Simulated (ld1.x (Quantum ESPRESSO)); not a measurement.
# Cm: generating and testing a PAW potential

Task: generate the file, and judge it by its errors in other configurations, its logarithmic derivatives, its ghosts and its cutoff.

Method: ld1.x (Quantum ESPRESSO) 7.5, PBEsol, scalar-relativistic.

### 1 The design

The settings as typed:

```json
{
 "element": "curium (Cm, Z = 96)",
 "type": "PAW",
 "frozen core": "[Xe] 4f14 5d10",
 "valence charge": "18",
 "reference configuration": "5f7 6s2 6p6 6d1 7s2 7p0",
 "partial waves": "6s (bound): rcut 1.70, rcutus 1.95 bohr; 7s (bound): rcut 1.70, rcutus 1.95 bohr; 6p (bound): rcut 2.20, rcutus 2.55 bohr; 7p (bound, empty): rcut 2.20, rcutus 2.55 bohr; 6d (bound): rcut 2.85, rcutus 3.35 bohr; 6d channel at 2.25 Ry: rcut 2.85, rcutus 3.35 bohr; 5f (bound): rcut 1.25, rcutus 1.60 bohr; 5f channel at 0.05 Ry: rcut 1.25, rcutus 1.60 bohr",
 "local potential": "all-electron potential smoothed inside 1.35 bohr (lloc = -2)",
 "core correction": "Bessel-smoothed model core inside 0.85 bohr",
 "augmentation charge": "PSQ, radius 0.95 bohr"
}
```

### 2 Generation

Input file Cm.in:

```
 &input
   title='Cm', zed=96., rel=1, dft='PBESOL', iswitch=3,
   config='[Rn] 5f7 6d1 7s2 7p0',
   nld=4, rlderiv=3.65, eminld=-6.0, emaxld=5.0, deld=0.02
 /
 &inputp
   pseudotype=3, lpaw=.true., tm=.true., lloc=-2, rcloc=1.35,
   nlcc=.true., new_core_ps=.true., rcore=0.85,
   which_augfun='PSQ', rmatch_augfun=0.95,
   file_pseudopw='Cm.UPF', file_wfcaegen='ae.wfc', file_wfcncgen='nc.wfc', file_beta='beta', file_chi='chi', file_wfcusgen='us.wfc'
 /
8
6S  1  0   2.00   0.00  1.70  1.95  0.0
7S  2  0   2.00   0.00  1.70  1.95  0.0
6P  2  1   6.00   0.00  2.20  2.55  0.0
7P  3  1   0.00   0.00  2.20  2.55  0.0
6D  3  2   1.00   0.00  2.85  3.35  0.0
6D  3  2   0.00   2.25  2.85  3.35  0.0
5F  4  3   7.00   0.00  1.25  1.60  0.0
5F  4  3   0.00   0.05  1.25  1.60  0.0
 &test
   configts(1)='5f7 6s2 6p6 6d1 7s2 7p0'
 /
```

Launch:

```bash
$ ld1.x < Cm.in > Cm.out
```

Output in Cm.out (without the banner and most projector matrices):

```text
     Program LD1 v.7.5
     --------------------------- All-electron run ----------------------------

     Cm
     scalar relativistic calculation

     atomic number is 96.00
     dft =PBESOL   lsd =0 sic =0 latt =0  beta=0.20 tr2=1.0E-14
     Exchange-correlation= PBESOL
                           (   1   4  10   8   0   0   0)
     mesh =1295 r(mesh) = 100.54967 a.u. xmin = -7.00 dx = 0.01250
     1 Ry =  13.60569312 eV, c = 137.03599908

     n l     nl                  e(Ry)          e(Ha)          e(eV)
     1 0     1S 1( 2.00)     -9477.2735     -4738.6367   -128944.8743
     2 0     2S 1( 2.00)     -1801.6485      -900.8243    -24512.6771
     2 1     2P 1( 6.00)     -1471.5662      -735.7831    -20021.6783
     3 0     3S 1( 2.00)      -461.2860      -230.6430     -6276.1163
     3 1     3P 1( 6.00)      -370.6799      -185.3400     -5043.3570
     4 0     4S 1( 2.00)      -120.6383       -60.3191     -1641.3671
     4 1     4P 1( 6.00)       -91.1219       -45.5609     -1239.7766
     3 2     3D 1(10.00)      -297.6496      -148.8248     -4049.7289
     5 0     5S 1( 2.00)       -27.5107       -13.7554      -374.3027
     5 1     5P 1( 6.00)       -18.1828        -9.0914      -247.3902
     4 2     4D 1(10.00)       -63.3572       -31.6786      -862.0183
     6 0     6S 1( 2.00)        -4.1240        -2.0620       -56.1099
     5 2     5D 1(10.00)        -8.8917        -4.4459      -120.9781
     4 3     4F 1(14.00)       -34.5700       -17.2850      -470.3491
     6 1     6P 1( 6.00)        -1.9092        -0.9546       -25.9759
     5 3     5F 1( 7.00)        -0.5004        -0.2502        -6.8079
     6 2     6D 1( 1.00)        -0.1493        -0.0747        -2.0316
     7 0     7S 1( 2.00)        -0.3350        -0.1675        -4.5577
     7 1     7P 1( 0.00)        -0.0795        -0.0398        -1.0823

     final scf error:  4.9E-15 reached in  29 iterations

     Etot =  -62436.475993 Ry,  -31218.237997 Ha, -849491.532048 eV

     Ekin =   75004.784874 Ry,   37502.392437 Ha, 1020492.085748 eV
     Encl = -159498.753441 Ry,  -79749.376721 Ha,-2170091.092825 eV
     Eh   =   23062.797277 Ry,   11531.398639 Ha,  313785.342313 eV
     Exc  =   -1005.304703 Ry,    -502.652352 Ha,  -13677.867284 eV

     normalization and overlap integrals

     s(1S/1S) =  1.000000  <r> =   0.0128  <r2> =    0.0002  r(max) =   0.0075
     s(2S/2S) =  1.000000  <r> =   0.0536  <r2> =    0.0034  r(max) =   0.0450
     s(2P/2P) =  1.000000  <r> =   0.0507  <r2> =    0.0031  r(max) =   0.0392
     s(3S/3S) =  1.000000  <r> =   0.1386  <r2> =    0.0220  r(max) =   0.1285
     s(3P/3P) =  1.000000  <r> =   0.1439  <r2> =    0.0241  r(max) =   0.1318
     s(4S/4S) =  1.000000  <r> =   0.2987  <r2> =    0.1006  r(max) =   0.2860
     s(4P/4P) =  1.000000  <r> =   0.3239  <r2> =    0.1190  r(max) =   0.3082
     s(3D/3D) =  1.000000  <r> =   0.1312  <r2> =    0.0201  r(max) =   0.1079
     s(5S/5S) =  1.000000  <r> =   0.6126  <r2> =    0.4194  r(max) =   0.5831
     s(5P/5P) =  1.000000  <r> =   0.6923  <r2> =    0.5377  r(max) =   0.6526
     s(4D/4D) =  1.000000  <r> =   0.3352  <r2> =    0.1291  r(max) =   0.3082
     s(6S/6S) =  1.000000  <r> =   1.3429  <r2> =    2.0150  r(max) =   1.2345
     s(5D/5D) =  1.000000  <r> =   0.8044  <r2> =    0.7346  r(max) =   0.7303
     s(4F/4F) =  1.000000  <r> =   0.3275  <r2> =    0.1250  r(max) =   0.2653
     s(6P/6P) =  1.000000  <r> =   1.6820  <r2> =    3.1907  r(max) =   1.4891
     s(5F/5F) =  1.000000  <r> =   1.2311  <r2> =    1.8773  r(max) =   0.9145
     s(6D/6D) =  1.000000  <r> =   3.1857  <r2> =   12.4097  r(max) =   2.2494
     s(7S/7S) =  1.000000  <r> =   3.8077  <r2> =   16.4312  r(max) =   3.2322
     s(7P/7P) =  1.000000  <r> =   5.9176  <r2> =   40.5997  r(max) =   4.7619

     ------------------------ End of All-electron run ------------------------

     --------------------- Generating PAW atomic setup --------------------

      Generating local potential from pseudized AE potential:
      Matching radius rcloc =   1.3500
      Enforcing V''(0)=0 (lloc=-2)

      Local pseudo, rcloc= 1.364 Estimated cut-off energy=    17.15 Ry

      Computing core charge for nlcc:

       r > 0.86 : true rho core
      Core charge pseudized with two Bessel functions
      Integrated core pseudo-charge :  30.79
      Wfc-us  6S rcutus= 1.936  Estimated cut-off energy=    14.46 Ry
      Wfc-us  7S rcutus= 1.936  Estimated cut-off energy=    27.91 Ry
      Wfc-us  6P rcutus= 2.549  Estimated cut-off energy=    13.14 Ry
      Wfc-us  7P rcutus= 2.549  Estimated cut-off energy=    23.92 Ry
      Wfc-us  6D rcutus= 3.356  Estimated cut-off energy=    10.18 Ry
      Wfc-us  6D rcutus= 3.356  Estimated cut-off energy=     9.81 Ry
      Wfc-us  5F rcutus= 1.585  Estimated cut-off energy=    63.22 Ry
      Wfc-us  5F rcutus= 1.585  Estimated cut-off energy=    67.24 Ry

     Required augmentation: PSQ   radius:    0.950000

     Q pseudized with Bessel functions
     Expected ecutrho=     575.6152 due to l1=  3   l2=  3

     Estimated PAW energy =-1166.447989 Ryd

     The PAW screened D coefficients
    16.56887     5.64371     0.00000     0.00000     0.00000     0.00000
     0.00000     0.00000
     5.64371     1.95833     0.00000     0.00000     0.00000     0.00000
     0.00000     0.00000
     0.00000     0.00000     2.36699     1.45141     0.00000     0.00000
     0.00000     0.00000
     0.00000     0.00000     1.45141     0.66154     0.00000     0.00000
     0.00000     0.00000
     0.00000     0.00000     0.00000     0.00000     0.14243     0.11689
     0.00000     0.00000
     0.00000     0.00000     0.00000     0.00000     0.11689     0.35314
     0.00000     0.00000
     0.00000     0.00000     0.00000     0.00000     0.00000     0.00000
    -1.88078    -1.05957
     0.00000     0.00000     0.00000     0.00000     0.00000     0.00000
    -1.05957    -0.59270

     The PAW descreened D coefficients (US)
     1.20313     0.05637     0.00000     0.00000     0.00000     0.00000
     0.00000     0.00000
     0.05637    -0.11355     0.00000     0.00000     0.00000     0.00000
     0.00000     0.00000
     0.00000     0.00000     1.90348     0.03992     0.00000     0.00000
     0.00000     0.00000
     0.00000     0.00000     0.03992    -0.30545     0.00000     0.00000
     0.00000     0.00000
     0.00000     0.00000     0.00000     0.00000     0.82821     1.09298
     0.00000     0.00000
     0.00000     0.00000     0.00000     0.00000     1.09298     1.20772
     0.00000     0.00000
     0.00000     0.00000     0.00000     0.00000     0.00000     0.00000
     3.27171     2.07008
     0.00000     0.00000     0.00000     0.00000     0.00000     0.00000
     2.07008     1.30761

     ------------------- End of pseudopotential generation -------------------

     [... the all-electron block is printed once more ...]


     Computing logarithmic derivative in   3.63977
     Computing logarithmic derivative in   3.63977
     Computing the partial wave expansion
     R is outside the sphere for l=    0 j= 0.00
     R is outside the sphere for l=    0 j= 0.00
     R is outside the sphere for l=    1 j= 0.00
     R is outside the sphere for l=    1 j= 0.00
     R is outside the sphere for l=    2 j= 0.00
     R is outside the sphere for l=    2 j= 0.00
     R is outside the sphere for l=    3 j= 0.00
     R is outside the sphere for l=    3 j= 0.00

     ---------------------- Testing the pseudopotential ----------------------

     Cm
     scalar relativistic calculation

     atomic number is 96.00   valence charge is 18.00
     dft = SLA  PW   PSX  PSC   lsd =0 sic =0 latt =0  beta=0.20 tr2=1.0E-14
     mesh =1295 r(mesh) = 100.54967 xmin = -7.00 dx = 0.01250

     n l     nl             e AE (Ry)        e PS (Ry)    De AE-PS (Ry)
     4 3     5F   1( 7.00)       -0.50037       -0.50033       -0.00004
     1 0     6S   1( 2.00)       -4.12400       -4.12395       -0.00006
     2 1     6P   1( 6.00)       -1.90919       -1.90916       -0.00003
     3 2     6D   1( 1.00)       -0.14932       -0.14931       -0.00001
     2 0     7S   1( 2.00)       -0.33498       -0.33497       -0.00001
     3 1     7P   1( 0.00)       -0.07955       -0.07955       -0.00000

     eps = 2.9E-15  iter =  8

     Etot =  -62436.475993 Ry,  -31218.237997 Ha, -849491.532048 eV
     Etotps = -1166.447987 Ry,    -583.223993 Ha,  -15870.333355 eV

     Ekin =     392.267668 Ry,     196.133834 Ha,    5337.073519 eV
     Encl =    -727.130974 Ry,    -363.565487 Ha,   -9893.120887 eV
     Ehrt =     173.720331 Ry,      86.860165 Ha,    2363.585509 eV
     Ecxc =   -1005.305012 Ry,    -502.652506 Ha,  -13677.871495 eV
     (Ecc =    -102.641650 Ry,     -51.320825 Ha,   -1396.510796 eV)

     ---------------------- End of pseudopotential test ----------------------
```

It took 3.5 s on 1 thread of Neoverse-V1, shared host. (Generation and the later configuration tests together.)

All-electron and pseudo partial waves u(r) = r·R(r), from the program's wave files:

```csv
r (bohr),5f AE,5f PS
0.168,-0.4423,0.0025
0.335,-0.2473,0.0354
0.503,0.3805,0.1472
0.670,0.7973,0.3492
0.838,0.9573,0.5891
1.005,0.9582,0.7712
1.172,0.8852,0.8326
1.340,0.7848,0.7811
1.508,0.6809,0.6811
1.675,0.5843,0.5843
1.842,0.4984,0.4984
2.010,0.4235,0.4235
2.178,0.3597,0.3597
2.345,0.3059,0.3059
2.512,0.2605,0.2605
2.680,0.2221,0.2221
2.848,0.1899,0.1899
3.015,0.1629,0.1629
3.182,0.1400,0.1400
3.350,0.1206,0.1206
3.518,0.1041,0.1041
3.685,0.0900,0.0900
3.852,0.0780,0.0780
4.020,0.0677,0.0677
4.188,0.0588,0.0588
4.355,0.0511,0.0511
```

[end of part 1 of 2]
